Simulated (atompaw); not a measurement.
# Pseudopotential generation for tellurium: PAW (atompaw), PBE

Do these settings give a usable potential? It is generated, then checked for scattering, ghosts and hardness.

The numbers are computed with atompaw 4.2.0.5 (PBE, scalar-relativistic, spin-unpolarised reference atom).

### Step 1. Settings

The settings as typed:

| Item | Value |
| --- | --- |
| element | tellurium (Te, Z = 52) |
| type | PAW |
| frozen core | [Ar] 3d10 |
| valence charge | 24 |
| reference configuration | 4s2 4p6 4d10 5s2 5p4 |
| partial waves | 4s (bound): rc 1.15 bohr; 5s (bound): rc 1.10 bohr; 4p (bound): rc 0.95 bohr; 5p (bound): rc 1.20 bohr; 4d (bound): rc 1.20 bohr; 4d channel at -0.5 Ry: rc 1.20 bohr |
| local potential | troulliermartins scheme with l = 3 at 0 Ry, radius 0.85 bohr |
| core correction | smooth core density matched at 1.00 bohr |
| augmentation charge | besselshape compensation charge, radius 0.90 bohr; PAW radius 1.20 bohr; waves and projectors: custom polynom vanderbiltortho |

### Step 2. Generating the potential

Contents of Te.input:

```
Te 52
GGA-PBE scalarrelativistic loggrid 1500 logderivrange -14 5 476
5 5 4 0 0 0
5 1 4
0 0 0
c
c
c
v
v
c
c
v
v
c
v
2
1.20 0.90 0.85 1.00
n
n
y
-0.5
n
custom polynom vanderbiltortho besselshape
3 0 troulliermartins
1.15
1.10
0.95
1.20
1.20
1.20
PWSCFOUT
UPFDX 0.0125d0 UPFXMIN -7.d0 UPFZMESH 52.d0
END
```

Command:

```sh
atompaw < Te.input > Te.log
```

Output in the file Te (summary file):

```text
 Completed calculations for Te (AE)

 Exchange-correlation type: GGA, Perdew-Burke-Ernzerhof

 Radial integration grid is logarithmic 
 r0 =   1.6774151E-04 h =   8.7225585E-03   n =      1500 rmax =   8.0000000E+01

 Scalar relativistic calculation

 AEatom converged in  34 iterations
   nz     =  52.00
   delta  =       2.781728838986E-15

 All Electron Orbital energies:         
  n  l      occupancy      energy
  1  0      2.0000000E+00 -2.3247109E+03
  2  0      2.0000000E+00 -3.5649339E+02
  3  0      2.0000000E+00 -7.0943618E+01
  4  0      2.0000000E+00 -1.2082281E+01
  5  0      2.0000000E+00 -1.1104622E+00
  2  1      6.0000000E+00 -3.2001236E+02
  3  1      6.0000000E+00 -5.9086363E+01
  4  1      6.0000000E+00 -8.4089131E+00
  5  1      4.0000000E+00 -4.3755969E-01
  3  2      1.0000000E+01 -4.1163048E+01
  4  2      1.0000000E+01 -3.0614359E+00

 Total energy
   Total                    :   -13588.96329560059894

 ---
 Completed calculations for Te (SC)

 Exchange-correlation type: GGA, Perdew-Burke-Ernzerhof

 Radial integration grid is logarithmic 
 r0 =   1.6774151E-04 h =   8.7225585E-03   n =      1500 rmax =   8.0000000E+01

 Scalar relativistic calculation

 SCatom converged in   5 iterations
   nz     =  52.00
   delta  =       1.190402188350E-17

 Valence Electron Orbital energies:         
  n  l      occupancy      energy
   4  0      2.0000000E+00 -1.2082281E+01
   5  0      2.0000000E+00 -1.1104622E+00
   4  1      6.0000000E+00 -8.4089131E+00
   5  1      4.0000000E+00 -4.3755969E-01
   4  2      1.0000000E+01 -3.0614359E+00

 Total energy
   Total                    :   -13588.96329554833210
   Valence                  :     -836.06069915573426

 PAW parameters: 
       lmax =            2
         rc =    1.2048305050718622     
        irc =         1019
   rc_shape =   0.90343422563552245     
    rc_vloc =   0.84991275975931357     
    rc_core =    1.0031421081330201     
   Vloc: Norm-conserving Troullier-Martins with l= 3;e=   0.0000E+00
   Projector type: polynomial pseudization + Vanderbilt ortho.
   Bessel compensation charge shape zeroed at   9.0343E-01

 Number of basis functions     6
 No.   n  nodes  l      Energy         Cp coeff         Occ
  1    4    3    0   -0.1208228E+02  0.3189845E+01  0.2000000E+01
  2    5    4    0   -0.1110462E+01  0.1675395E+02  0.2000000E+01
  3    4    2    1   -0.8408913E+01  0.1702797E+01  0.6000000E+01
  4    5    3    1   -0.4375597E+00  0.2497282E+02  0.4000000E+01
  5    4    1    2   -0.3061436E+01  0.1635220E+02  0.1000000E+02
  6  999    2    2   -0.5000000E+00  0.1304941E+01  0.0000000E+00

 Eigenvalues of overlap operator (in the basis of projectors):
    1        5.16346656E-02
    2        2.07032486E-01
    3        9.72618182E-01
    4        1.98504854E+02
    5        4.64161173E+02
    6        1.90642860E+03

 Orbital leakage outside PAW augmentation regions
   orb  is_core?  %out_of_sphere
   1 0    T           0.00
   2 0    T           0.00
   3 0    T           0.00
   4 0    F           5.74
   5 0    F          92.27
   2 1    T           0.00
   3 1    T           0.00
   4 1    F           9.90
   5 1    F          95.97
   3 2    T           0.00
   4 2    F          23.75

 Summary of PAW energies
   Total valence energy     :   -836.06110010646512
   Smooth energy            :    517.18478372694153
   One center               :  -1353.24588383340665
   Smooth kinetic           :    178.03450004529759
   Vloc energy              :    -68.12810274936044
   Smooth exch-corr         :    -42.83070735198535
   One-center xc            :   -308.20116849940223
```

Wall time 3 s (1 thread of Intel Xeon 6975P-C, shared host).

All-electron and pseudo partial waves u(r) = r·R(r), from the program's wave files:

| r (bohr) | 5p AE | 5p PS | 5s AE | 5s PS |
| --- | --- | --- | --- | --- |
| 0.046 | 0.1236 | 0.0039 | 0.0754 | 0.0934 |
| 0.092 | 0.0888 | 0.0152 | 0.1644 | 0.1842 |
| 0.138 | -0.0485 | 0.0335 | -0.0030 | 0.2702 |
| 0.185 | -0.1610 | 0.0584 | -0.1848 | 0.3506 |
| 0.231 | -0.1986 | 0.0874 | -0.2609 | 0.4200 |
| 0.277 | -0.1699 | 0.1196 | -0.2309 | 0.4783 |
| 0.323 | -0.0979 | 0.1532 | -0.1299 | 0.5240 |
| 0.369 | -0.0061 | 0.1864 | 0.0026 | 0.5560 |
| 0.415 | 0.0871 | 0.2172 | 0.1356 | 0.5737 |
| 0.462 | 0.1714 | 0.2446 | 0.2512 | 0.5765 |
| 0.508 | 0.2363 | 0.2655 | 0.3340 | 0.5645 |
| 0.554 | 0.2811 | 0.2794 | 0.3835 | 0.5383 |
| 0.600 | 0.3056 | 0.2852 | 0.4004 | 0.4990 |
| 0.646 | 0.3112 | 0.2820 | 0.3885 | 0.4476 |
| 0.692 | 0.3003 | 0.2697 | 0.3527 | 0.3858 |
| 0.738 | 0.2757 | 0.2484 | 0.2982 | 0.3152 |
| 0.785 | 0.2394 | 0.2178 | 0.2283 | 0.2361 |
| 0.831 | 0.1955 | 0.1800 | 0.1507 | 0.1539 |
| 0.877 | 0.1458 | 0.1358 | 0.0678 | 0.0689 |
| 0.923 | 0.0923 | 0.0866 | -0.0171 | -0.0168 |
| 0.969 | 0.0366 | 0.0338 | -0.1017 | -0.1016 |
| 1.015 | -0.0199 | -0.0210 | -0.1839 | -0.1839 |
| 1.062 | -0.0772 | -0.0775 | -0.2640 | -0.2640 |
| 1.108 | -0.1320 | -0.1321 | -0.3375 | -0.3375 |
| 1.154 | -0.1851 | -0.1851 | -0.4058 | -0.4058 |
| 1.200 | -0.2358 | -0.2358 | -0.4680 | -0.4680 |

### Step 3. Logarithmic derivatives

Taken from the files of the generation run. The phase is arctan(r·u′/u) with u = r·R, unwrapped, with energies in Ry. A pole is an energy at which the radial function vanishes at the test radius. The pseudo phase is shifted by a multiple of π to meet the all-electron one at the reference energy. Levels narrower than the energy grid can be missing from the poles. The last column is the largest difference on the grid between −1 and +1 Ry.

| channel | radius (bohr) | reference (Ry) | poles AE | poles PS | window around the reference with phases within 0.05 rad (Ry) | largest difference near zero (rad) |
| --- | --- | --- | --- | --- | --- | --- |
| s | 1.21 | -1.11 | -10.03 | -10.03 | the whole range | 0.000 |
| p | 1.21 | -0.44 | -5.64 | -5.64 | the whole range | 0.000 |
| d | 1.21 | -3.06 | 1.00 | 1.00 | the whole range | 0.000 |

Phases (rad) along the scan:

| E (Ry) | p AE | p PS | s AE | s PS |
| --- | --- | --- | --- | --- |
| -14.00 | 1.177 | 1.176 | 0.466 | 0.466 |
| -13.04 | 1.108 | 1.107 | -0.665 | -0.665 |
| -12.08 | 0.991 | 0.989 | -1.262 | -1.262 |
| -11.12 | 0.745 | 0.742 | -1.465 | -1.465 |
| -10.16 | 0.118 | 0.116 | -1.561 | -1.561 |
| -9.20 | -0.805 | -0.805 | -1.620 | -1.620 |
| -8.24 | -1.244 | -1.244 | -1.661 | -1.661 |
| -7.28 | -1.427 | -1.427 | -1.694 | -1.694 |
| -6.32 | -1.524 | -1.525 | -1.722 | -1.722 |
| -5.36 | -1.587 | -1.587 | -1.747 | -1.747 |
| -4.40 | -1.631 | -1.631 | -1.772 | -1.772 |
| -3.44 | -1.667 | -1.667 | -1.798 | -1.798 |
| -2.48 | -1.697 | -1.698 | -1.825 | -1.825 |
| -1.52 | -1.725 | -1.725 | -1.856 | -1.856 |
| -0.56 | -1.752 | -1.752 | -1.891 | -1.891 |
| 0.40 | -1.780 | -1.780 | -1.933 | -1.933 |
| 1.36 | -1.810 | -1.810 | -1.985 | -1.985 |
| 2.32 | -1.842 | -1.843 | -2.051 | -2.051 |
| 3.28 | -1.880 | -1.882 | -2.142 | -2.142 |
| 4.24 | -1.926 | -1.931 | -2.269 | -2.269 |

### Step 4. Plane-wave convergence, by spherical Bessel functions

A separate test, outside the generator: the pseudo-atom's Hamiltonian at the reference potential is diagonalised in spherical Bessel functions j_l(qr) that vanish at 20 bohr, with q² up to the cutoff.

All-electron valence levels (Ry): 4s -12.0823, 5s -1.1105, 4p -8.4089, 5p -0.4376, 4d -3.0614. The lowest levels of each channel (Ry) by cutoff; the last column sums, over occupied levels, occupation times the distance from the level at 400 Ry. A positive value at high cutoff is not a bound level.

| cutoff (Ry) | s #1 | s #2 | s #3 | p #1 | p #2 | d #1 | f #1 | Σ f·Δε (mRy) |
| --- | --- | --- | --- | --- | --- | --- | --- | --- |
| 8 | -9.9136 | -0.6729 | -0.0084 | -3.1547 | -0.0665 | -0.1155 | 0.1126 | 67681.0 |
| 21 | -11.9547 | -1.0688 | -0.0342 | -6.7876 | -0.3031 | -1.3686 | 0.1126 | 27532.7 |
| 45 | -12.0821 | -1.1104 | -0.0370 | -8.3821 | -0.4363 | -2.9500 | 0.1126 | 1281.2 |
| 70 | -12.0823 | -1.1104 | -0.0370 | -8.4070 | -0.4372 | -3.0575 | 0.1126 | 52.5 |
| 110 | -31.5589 | -12.0821 | -1.1104 | -8.4087 | -0.4375 | -3.0608 | 0.1126 | 7.8 |
| 120 | -45.0123 | -12.0821 | -1.1104 | -8.4088 | -0.4375 | -3.0612 | 0.1126 | 3.8 |
| 180 | -71.2782 | -12.0822 | -1.1104 | -8.4089 | -0.4375 | -3.0614 | 0.1126 | 0.8 |
| 230 | -72.2408 | -12.0822 | -1.1104 | -8.4089 | -0.4375 | -3.0615 | 0.1126 | 0.3 |
| 400 | -72.5389 | -12.0822 | -1.1104 | -8.4089 | -0.4375 | -3.0615 | 0.1126 | 0.0 |

The sum stays within 10 mRy from 110 Ry and within 1 mRy from 180 Ry. The sum leaves out empty levels, which can need more. Ghost test: ghost state, bound below the all-electron valence or empty levels of the same l: s at -986.9 eV.

### Step 5. Summary of results

```
                                                quantity                                       value
               cutoffs for 10 and 1 mRy, occupied levels                           110 Ry and 180 Ry
                                            bound ghosts                             s at -986.94 eV
largest phase difference near zero energy, channels read                                   0.000 rad
         lowest eigenvalue of the overlap (Bessel basis)                                   0.033 (s)
        share of valence orbitals outside the PAW sphere  4s 6 %, 5s 92 %, 4p 10 %, 5p 96 %, 4d 24 %
                                                UPF file                                     written
```

In words: A bound ghost (s) makes it unfit for use: electrons can fall into a state that the atom doesn't have. Close by lies the frozen 3s level (-965.2 eV). The potential is hard: the looser tolerance needs 110 Ry. Near zero energy the phases of the channels with partial waves agree within 0.001 rad.
